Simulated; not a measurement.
# interstitial N in Ge: molecular dynamics

Purpose: to see whether the interstitial stays in its void or moves on. The start is relaxed first. Runs: 180 steps of 1 fs under a Nosé-Hoover thermostat at 900 K; 240 steps of 1 fs at constant energy, with velocities drawn for 1260 K. The host cell (diamond) has 16 atoms; the extra atom is the last.

Method: DFT PBE+D3(BJ), plane waves, PAW, scalar-relativistic, no spin polarisation.

## 1. The structure to begin with

The cell holds 17 atoms (Ge16N): a = 8.004 Å, b = 8.004 Å, c = 8.004 Å, α = 60.00°, β = 60.00°, γ = 60.00°.

The coordinates stand in the first input below.

## 2. Relaxing the start

input.yaml

```yaml
crystal:
  lattice:
    - [0.0, 5.66, 5.66]
    - [5.66, 0.0, 5.66]
    - [5.66, 5.66, 0.0]
  atoms:
    - { symbol: Ge, position: [0.0, 0.0, 0.0] }
    - { symbol: Ge, position: [0.125, 0.125, 0.125] }
    - { symbol: Ge, position: [0.0, 0.0, 0.5] }
    - { symbol: Ge, position: [0.125, 0.125, 0.625] }
    - { symbol: Ge, position: [0.0, 0.5, 0.0] }
    - { symbol: Ge, position: [0.125, 0.625, 0.125] }
    - { symbol: Ge, position: [0.0, 0.5, 0.5] }
    - { symbol: Ge, position: [0.125, 0.625, 0.625] }
    - { symbol: Ge, position: [0.5, 0.0, 0.0] }
    - { symbol: Ge, position: [0.625, 0.125, 0.125] }
    - { symbol: Ge, position: [0.5, 0.0, 0.5] }
    - { symbol: Ge, position: [0.625, 0.125, 0.625] }
    - { symbol: Ge, position: [0.5, 0.5, 0.0] }
    - { symbol: Ge, position: [0.625, 0.625, 0.125] }
    - { symbol: Ge, position: [0.5, 0.5, 0.5] }
    - { symbol: Ge, position: [0.625, 0.625, 0.625] }
    - { symbol: "N", position: [0.7597956, 0.749553, 0.7414225] }
basis:
  ecutwfc: 420.0
kpoints:
  mp_grid: { grid: [2, 2, 2] }
hamiltonian:
  xc: pbe
  dispersion: d3bj
scf:
  occupations: { method: fermi_dirac, width: 0.1 }
  lower_state_search: "off"
relax:
  f_tol: 0.08
  max_steps: 25
  adjacent_minimum: "off"
```

Started as:

```sh
$ dft run input.yaml --threads 2 --pin off --max-ram 5120MiB --backend cpu --events-out ev --progress --plain --runs-dir out
```

Log (excerpt; [...] marks lines left out):

```text
Warning: RAYON_NUM_THREADS=2 ignored (pool sized by the plan → 2); use --threads N
[...]
Pseudopotentials: kind: paw
Pseudopotential: Ge, paw, valence charge 14, recommended cutoff 420 eV (normal), Ge.paw
Pseudopotential: N, paw, valence charge 5, recommended cutoff 420 eV (normal), N.paw
Functional definition: PBE
[...]
Crystal: 17 atoms, lattice volume = 362.643 Å³
Basis set: ecut = 420 eV, 7119 PW (Γ), exchange–correlation on 108×108×108 points (8 copies of the dense FFT grid, shifted against one another)
Bands: 138, of which v1, the nominal top of the filled ones, is band 115 counted from 1 (114 counted from 0)
Symmetry: 1 space group operations
Space group: P1 (ITA 1), of the structure as read, at distance tolerance 7.1e-5 Å
k-points: 8
[...]
SCF iter   1: F=—  HF=-69102.544942 eV  |F-HF|=—  |Δ(HF+E_count)|=         —  Δρ=7.28e-3  dr2=4.88e-1  ethr=1.77e-3  ⟨swp⟩=5.9  Hψ=3875  notcnv=0  defer=5
[...]
relax step   1: F+E_penalty+E_count = -69102.49592542 eV  Δ(F+E_penalty+E_count) = +0.000e0 eV  max|allowed force component| = 6.035e-1 eV/Å  Δτ_max = 0.0000 Å  (6 SCF iters, dr2 threshold 1.00e-4 eV, accepted)
[...]
WARN: dispersion: an atom stands within reach of a switch of its C6 between two reference coordination numbers of its element: through that C6 alone, e_disp changes by 0.025 eV or more while the distances to its neighbours run over a stretch of 0.05 Å that contains this geometry (sites [...]
relax step   5: F+E_penalty+E_count = -69103.26856377 eV  Δ(F+E_penalty+E_count) = -1.430e-1 eV  max|allowed force component| = 5.442e-1 eV/Å  Δτ_max = 0.1455 Å  (6 SCF iters, dr2 threshold 1.00e-4 eV, accepted)
[...]
relax step   6: F+E_penalty+E_count = -69103.47092400 eV  Δ(F+E_penalty+E_count) = -2.024e-1 eV  max|allowed force component| = 5.742e-1 eV/Å  Δτ_max = 0.1955 Å  (6 SCF iters, dr2 threshold 1.00e-4 eV, accepted)
[...]
```

## 3. The output, continued: start relaxed

The log, continued:

```text
WARN: dispersion: an atom stands within reach of a switch of its C6 between two reference coordination numbers of its element: through that C6 alone, e_disp changes by 0.025 eV or more while the distances to its neighbours run over a stretch of 0.05 Å that contains this geometry (sites counted from 0 in the run's list of atoms or, in a supercell that it derives, in that cell's: here a list of 17) — site 14 (Ge): coordination number 3.249 (about 3.01 to 3.48 with every neighbour 0.05 Å farther or nearer), switch near 3.408 between the references 2.919 (weight 0.78) and 3.897 (weight 0.22), e_disp changing by some 0.03 eV. This is how the published method behaves, and the energy and the forces stay consistent. Where you compare this geometry's total energy with another's, compare their components.e_disp too, and, where the geometries are yours to choose, keep both on one side of the switch, which a site's coordination number tells: a relaxation that ends in reach of it can search the other side under relax.adjacent_minimum: search, except where no move that the cell, the constraints and the symmetry allow carries the atom there
relax step   7: F+E_penalty+E_count = -69103.62135582 eV  Δ(F+E_penalty+E_count) = -1.504e-1 eV  max|allowed force component| = 4.362e-1 eV/Å  Δτ_max = 0.1994 Å  (6 SCF iters, dr2 threshold 1.00e-4 eV, accepted)
preconditioner: auto → LDOS  [insulator: Δε(μ)=0.227 eV  Ē_g=22.272 eV  σ=0.100 eV  W_gap=0.50  n_scr=112 (ndim 8)  ℏωp=29.5 eV  f_vac=0.068  D(μ)=2.78/eV (n_scr^D=14)  ε∞_Penn≈2.8  β→1.0]
WARN: dispersion: an atom stands within reach of a switch of its C6 between two reference coordination numbers of its element: through that C6 alone, e_disp changes by 0.025 eV or more while the distances to its neighbours run over a stretch of 0.05 Å that contains this geometry (sites counted from 0 in the run's list of atoms or, in a supercell that it derives, in that cell's: here a list of 17) — site 14 (Ge): coordination number 3.315 (about 3.08 to 3.55 with every neighbour 0.05 Å farther or nearer), switch near 3.408 between the references 2.919 (weight 0.67) and 3.897 (weight 0.33), e_disp changing by some 0.03 eV. This is how the published method behaves, and the energy and the forces stay consistent. Where you compare this geometry's total energy with another's, compare their components.e_disp too, and, where the geometries are yours to choose, keep both on one side of the switch, which a site's coordination number tells: a relaxation that ends in reach of it can search the other side under relax.adjacent_minimum: search, except where no move that the cell, the constraints and the symmetry allow carries the atom there
relax step   8: F+E_penalty+E_count = -69103.74547542 eV  Δ(F+E_penalty+E_count) = -1.241e-1 eV  max|allowed force component| = 2.001e-1 eV/Å  Δτ_max = 0.2000 Å  (5 SCF iters, dr2 threshold 1.00e-4 eV, accepted)
preconditioner: auto → LDOS  [insulator: Δε(μ)=0.282 eV  Ē_g=22.267 eV  σ=0.100 eV  W_gap=0.60  n_scr=112 (ndim 8)  ℏωp=29.5 eV  f_vac=0.065  D(μ)=2.83/eV (n_scr^D=14)  ε∞_Penn≈2.8  β→1.0]
WARN: dispersion: an atom stands within reach of a switch of its C6 between two reference coordination numbers of its element: through that C6 alone, e_disp changes by 0.025 eV or more while the distances to its neighbours run over a stretch of 0.05 Å that contains this geometry (sites counted from 0 in the run's list of atoms or, in a supercell that it derives, in that cell's: here a list of 17) — site 14 (Ge): coordination number 3.296 (about 3.06 to 3.53 with every neighbour 0.05 Å farther or nearer), switch near 3.408 between the references 2.919 (weight 0.70) and 3.897 (weight 0.29), e_disp changing by some 0.03 eV. This is how the published method behaves, and the energy and the forces stay consistent. Where you compare this geometry's total energy with another's, compare their components.e_disp too, and, where the geometries are yours to choose, keep both on one side of the switch, which a site's coordination number tells: a relaxation that ends in reach of it can search the other side under relax.adjacent_minimum: search, except where no move that the cell, the constraints and the symmetry allow carries the atom there
relax step   9: F+E_penalty+E_count = -69103.78288336 eV  Δ(F+E_penalty+E_count) = -3.741e-2 eV  max|allowed force component| = 2.094e-1 eV/Å  Δτ_max = 0.1948 Å  (5 SCF iters, dr2 threshold 8.43e-6 eV, accepted)
preconditioner: auto → LDOS  [insulator: Δε(μ)=0.222 eV  Ē_g=22.251 eV  σ=0.100 eV  W_gap=0.51  n_scr=112 (ndim 8)  ℏωp=29.5 eV  f_vac=0.064  D(μ)=3.07/eV (n_scr^D=14)  ε∞_Penn≈2.8  β→1.0]
WARN: dispersion: an atom stands within reach of a switch of its C6 between two reference coordination numbers of its element: through that C6 alone, e_disp changes by 0.025 eV or more while the distances to its neighbours run over a stretch of 0.05 Å that contains this geometry (sites counted from 0 in the run's list of atoms or, in a supercell that it derives, in that cell's: here a list of 17) — site 14 (Ge): coordination number 3.349 (about 3.12 to 3.58 with every neighbour 0.05 Å farther or nearer), switch near 3.408 between the references 2.919 (weight 0.61) and 3.897 (weight 0.39), e_disp changing by some 0.03 eV. This is how the published method behaves, and the energy and the forces stay consistent. Where you compare this geometry's total energy with another's, compare their components.e_disp too, and, where the geometries are yours to choose, keep both on one side of the switch, which a site's coordination number tells: a relaxation that ends in reach of it can search the other side under relax.adjacent_minimum: search, except where no move that the cell, the constraints and the symmetry allow carries the atom there
relax step  10: F+E_penalty+E_count = -69103.79863982 eV  Δ(F+E_penalty+E_count) = -1.576e-2 eV  max|allowed force component| = 6.147e-2 eV/Å  Δτ_max = 0.0699 Å  (5 SCF iters, dr2 threshold 9.23e-6 eV, accepted)
preconditioner: auto → LDOS  [insulator: Δε(μ)=0.223 eV  Ē_g=22.253 eV  σ=0.100 eV  W_gap=0.51  n_scr=112 (ndim 8)  ℏωp=29.5 eV  f_vac=0.063  D(μ)=3.06/eV (n_scr^D=14)  ε∞_Penn≈2.8  β→1.0]
WARN: dispersion: an atom stands within reach of a switch of its C6 between two reference coordination numbers of its element: through that C6 alone, e_disp changes by 0.025 eV or more while the distances to its neighbours run over a stretch of 0.05 Å that contains this geometry (sites counted from 0 in the run's list of atoms or, in a supercell that it derives, in that cell's: here a list of 17) — site 14 (Ge): coordination number 3.349 (about 3.12 to 3.58 with every neighbour 0.05 Å farther or nearer), switch near 3.408 between the references 2.919 (weight 0.61) and 3.897 (weight 0.39), e_disp changing by some 0.03 eV. This is how the published method behaves, and the energy and the forces stay consistent. Where you compare this geometry's total energy with another's, compare their components.e_disp too, and, where the geometries are yours to choose, keep both on one side of the switch, which a site's coordination number tells: a relaxation that ends in reach of it can search the other side under relax.adjacent_minimum: search, except where no move that the cell, the constraints and the symmetry allow carries the atom there
relax step  11: F+E_penalty+E_count = -69103.79864245 eV  Δ(F+E_penalty+E_count) = -2.630e-6 eV  max|allowed force component| = 6.155e-2 eV/Å  Δτ_max = 0.0000 Å  (4 SCF iters, accepted)
Free energy (F): -69103.798642 eV
Harris-Foulkes:  -69103.798642 eV  (|F-HF|=4.61e-9)
[...]
Internal energy: -69103.695863 eV  (E = F + TS)
E sigma→0 (E₀):  -69103.747253 eV
Entropy (-TS):   -0.102780 eV (-6.046 meV/atom)
Fermi energy:    8.460035 eV
--- Per-component energies (eV) ---
  E_band       = -2338.348651
  E_kinetic    = 1917.157164
  E_local      = -39654.498027  (includes V_loc(G=0)·N_el)
  E_nonlocal   = 6743.356898
  E_hartree    = 17394.934941
  E_xc         = -1270.484721
  E_vxc        = -1111.841891  (∫ρ·V_xc dr)
  E_paw        = -32443.242114  (= ΣΔE_a)
  E_vpaw       = -5022.399604  (= ΣTr[D̂ρ^β])
  E_aug_tail   = 0.005255  (compensation charges beyond the density's cutoff)
  E_ewald      = -21785.905495
  E_disp       = -5.019764  (pairwise vdW)
  E_smearing   = -0.102780  (= −TS)
  E_closure    = 0.000000  (closes the sum)
  Σ components = -69103.798642   (vs F -69103.798642, Δ=0.00e0)
--- Forces (eV/Å), atoms counted from 1 ---
  atom   1  Ge     0.02328340     0.01289560    -0.02302042
  atom   2  Ge    -0.00867055     0.00020253    -0.03637600
  atom   3  Ge    -0.03487629    -0.04188492    -0.05120026
  atom   4  Ge     0.05516505     0.06154811    -0.05508231
  atom   5  Ge     0.01123693    -0.05795213    -0.01125878
  atom   6  Ge     0.03591890     0.00067897     0.00901181
  atom   7  Ge     0.05331238    -0.04234665     0.03433831
  atom   8  Ge     0.00166500    -0.04926242    -0.00239839
  atom   9  Ge    -0.05405545     0.00495825    -0.00743419
  atom  10  Ge    -0.00502611     0.03617805     0.00582449
  atom  11  Ge    -0.03774250     0.06126125     0.03679209
  atom  12  Ge    -0.04694839    -0.00592424    -0.00077521
  atom  13  Ge     0.00712664     0.00468236     0.05348308
  atom  14  Ge    -0.01790086    -0.01508631     0.01840081
  atom  15  Ge     0.01238752     0.02774501    -0.01236944
  atom  16  Ge     0.00003800    -0.00595078     0.04810708
  atom  17  N      0.00508927     0.00825937    -0.00604592
  max |Σ_I F_I| component: 3.25e-6 eV/Å
--- Relaxed structure (11 steps of the walk, 11 accepted, 0 SCFs on fresh bases) ---
  F+E_penalty+E_count = -69103.79864245 eV   max|allowed force component| = 6.155e-2 eV/Å
  atoms:
    - { symbol: Ge, position: [-0.01766688754179494, -0.018841720910463815, 0.05536694077365638] }
    - { symbol: Ge, position: [0.13323780286854126, 0.13269511405729928, 0.12513535006732662] }
    - { symbol: Ge, position: [0.021040397148122017, 0.02036017148726567, 0.49627243121714065] }
    - { symbol: Ge, position: [0.10726401317260054, 0.10677286763739274, 0.6792068644579942] }
    - { symbol: Ge, position: [-0.008312616412706947, 0.5053399242277591, -0.002365250503606281] }
    - { symbol: Ge, position: [0.13323288862307323, 0.608955529120323, 0.12511751208624905] }
    - { symbol: Ge, position: [0.021081383127636688, 0.4623381432945977, 0.49624697319933436] }
    - { symbol: Ge, position: [0.07527874296956427, 0.6506540426099626, 0.6234451580499785] }
    - { symbol: Ge, position: [0.5060062475429533, -0.008885182637340366, -0.0022831139032424286] }
    - { symbol: Ge, position: [0.6100215871795382, 0.13243117433637183, 0.12510794651501617] }
    - { symbol: Ge, position: [0.462879444540293, 0.020492143995410494, 0.4961749668675387] }
    - { symbol: Ge, position: [0.6511944782945669, 0.07481292150498164, 0.6234872590009024] }
    - { symbol: Ge, position: [0.506010486619461, 0.5051636735941598, -0.0022762998316673277] }
    - { symbol: Ge, position: [0.6166549268172916, 0.616183684954595, 0.15098114128766893] }
    - { symbol: Ge, position: [0.4899458172292627, 0.49016650017560653, 0.5297665377765581] }
    - { symbol: Ge, position: [0.6512034046967169, 0.6505253470763285, 0.6235005957481357] }
    - { symbol: N, position: [0.8007234831248808, 0.8003886654757495, 0.5985374871910157] }
```

Run time: 80 s. Hardware: 2 threads of Arm Neoverse V2, shared host; peak memory 0.99 GiB.

The steps of the relaxation:

```csv
step,energy from step 1 (eV/cell),largest force component (eV/Å)
1,0.0000,0.6035
2,-0.2059,0.3789
3,-0.4552,0.4226
4,-0.6296,0.5949
5,-0.7726,0.5442
6,-0.9750,0.5742
7,-1.1254,0.4362
8,-1.2496,0.2001
9,-1.2870,0.2094
10,-1.3027,0.0615
11,-1.3027,0.0615
```

Step 1 is the start. Step 11 solves the same geometry again.

The atom that moved most is N17, by 0.93 Å.

## 4. Run 1

180 steps of 1 fs under a Nosé-Hoover thermostat at 900 K, from the relaxed start.

input.yaml

```yaml
crystal:
  lattice:
    - [0.0, 5.66, 5.66]
    - [5.66, 0.0, 5.66]
    - [5.66, 5.66, 0.0]
  atoms:
    - { symbol: Ge, position: [-0.01766689, -0.01884172, 0.05536694] }
    - { symbol: Ge, position: [0.1332378, 0.13269511, 0.12513535] }
    - { symbol: Ge, position: [0.0210404, 0.02036017, 0.49627243] }
    - { symbol: Ge, position: [0.10726401, 0.10677287, 0.67920686] }
    - { symbol: Ge, position: [-0.00831262, 0.50533992, -0.00236525] }
    - { symbol: Ge, position: [0.13323289, 0.60895553, 0.12511751] }
    - { symbol: Ge, position: [0.02108138, 0.46233814, 0.49624697] }
    - { symbol: Ge, position: [0.07527874, 0.65065404, 0.62344516] }
    - { symbol: Ge, position: [0.50600625, -0.00888518, -0.00228311] }
    - { symbol: Ge, position: [0.61002159, 0.13243117, 0.12510795] }
    - { symbol: Ge, position: [0.46287944, 0.02049214, 0.49617497] }
    - { symbol: Ge, position: [0.65119448, 0.07481292, 0.62348726] }
    - { symbol: Ge, position: [0.50601049, 0.50516367, -0.0022763] }
    - { symbol: Ge, position: [0.61665493, 0.61618368, 0.15098114] }
    - { symbol: Ge, position: [0.48994582, 0.4901665, 0.52976654] }
    - { symbol: Ge, position: [0.6512034, 0.65052535, 0.6235006] }
    - { symbol: "N", position: [0.80072348, 0.80038867, 0.59853749] }
basis:
  ecutwfc: 420.0
kpoints:
  mp_grid: { grid: [2, 2, 2] }
hamiltonian:
  xc: pbe
  dispersion: d3bj
scf:
  occupations: { method: fermi_dirac, width: 0.1 }
  lower_state_search: "off"
md:
  timestep: 1
  n_steps: 180
  ensemble: nvt_nose_hoover
  temperature: 900.0
  initial_velocities: maxwell_boltzmann
  seed: 531590
  nose_hoover: { tau: 200.0, chain_length: 3 }
```

Started as:

```sh
$ dft run input.yaml --threads 2 --pin off --max-ram 5120MiB --backend cpu --events-out ev --progress --plain --runs-dir out
```

Log (excerpt; [...] marks lines left out):

```text
Warning: md: disabling space-group detection — thermal motion breaks the input geometry's symmetry, so no spatial operation reduces the k-mesh or symmetrises the density; time reversal is kept, so that k and −k are solved as one point where they differ and the mesh holds both, and exact [...]
Warning: RAYON_NUM_THREADS=2 ignored (pool sized by the plan → 2); use --threads N
[...]
[... 4 set-up lines as earlier in the session ...]
[...]
Crystal: 17 atoms, lattice volume = 362.643 Å³
[...]
[... 1 set-up line as earlier in the session ...]
k-points: 8
[...]
SCF iter   1: F=—  HF=-69103.813528 eV  |F-HF|=—  |Δ(HF+E_count)|=         —  Δρ=2.45e-3  dr2=4.30e-2  ethr=1.77e-3  ⟨swp⟩=5.9  Hψ=3939  notcnv=0  defer=2
[...]
WARN: dispersion: an atom stands within reach of a switch of its C6 between two reference coordination numbers of its element: through that C6 alone, e_disp changes by 0.025 eV or more while the distances to its neighbours run over a stretch of 0.05 Å that contains this geometry (sites [...]
md step     0: t =     0.00 fs  T =   900.0 K  F+E_penalty+E_count = -69103.79864245 eV  E_kin = 1.861344 eV  conserved = -69101.93729846 eV  (8 SCF iters)
[...]
md step     1: t =     1.00 fs  T =   898.7 K  F+E_penalty+E_count = -69103.79601971 eV  E_kin = 1.858723 eV  conserved = -69101.93729624 eV  (6 SCF iters)
[...]
```

## 5. The output, continued: dynamics from the start

The log, continued (excerpt; [...] marks lines left out):

```text
SCF iter   1: F=—  HF=-69103.786996 eV  |F-HF|=—  |Δ(HF+E_count)|=         —  Δρ=6.32e-4  dr2=7.97e-4  ethr=4.02e-7  ⟨swp⟩=2.0  Hψ=5306  notcnv=0
[...]
WARN: dispersion: an atom stands within reach of a switch of its C6 between two reference coordination numbers of its element: through that C6 alone, e_disp changes by 0.025 eV or more while the distances to its neighbours run over a stretch of 0.05 Å that contains this geometry (sites [...]
  atom   1  Ge    -0.64449418    -0.07756485     0.46824375
  atom   2  Ge    -0.10811764     0.12579629    -0.59074746
  atom   3  Ge     0.81797878    -0.01266669    -0.14346097
  atom   4  Ge    -0.07276088    -0.11210243    -0.98400722
  atom   5  Ge     0.07019063     0.48957781    -0.15057942
  atom   6  Ge     0.11439691    -0.14270138    -0.10480979
  atom   7  Ge    -0.19166619    -0.59711352     0.61749637
  atom   8  Ge     0.70949653    -0.72837759    -0.06832260
[...]
--- MD trajectory: 180 steps, t = 0.0 → 180.0 fs ---
  final state: T = 853.0 K   F+E_penalty+E_count = -69103.31913797 eV   E_kin = 1.764165 eV
  conserved energy: peak-to-peak 8.475e-4 eV (4.985e-5 eV/atom) over 180.0 fs
```

Run time: 18 min. Hardware: 2 threads of Arm Neoverse V2, shared host; peak memory 1.2 GiB.

(Continued in part 2 of 3.)
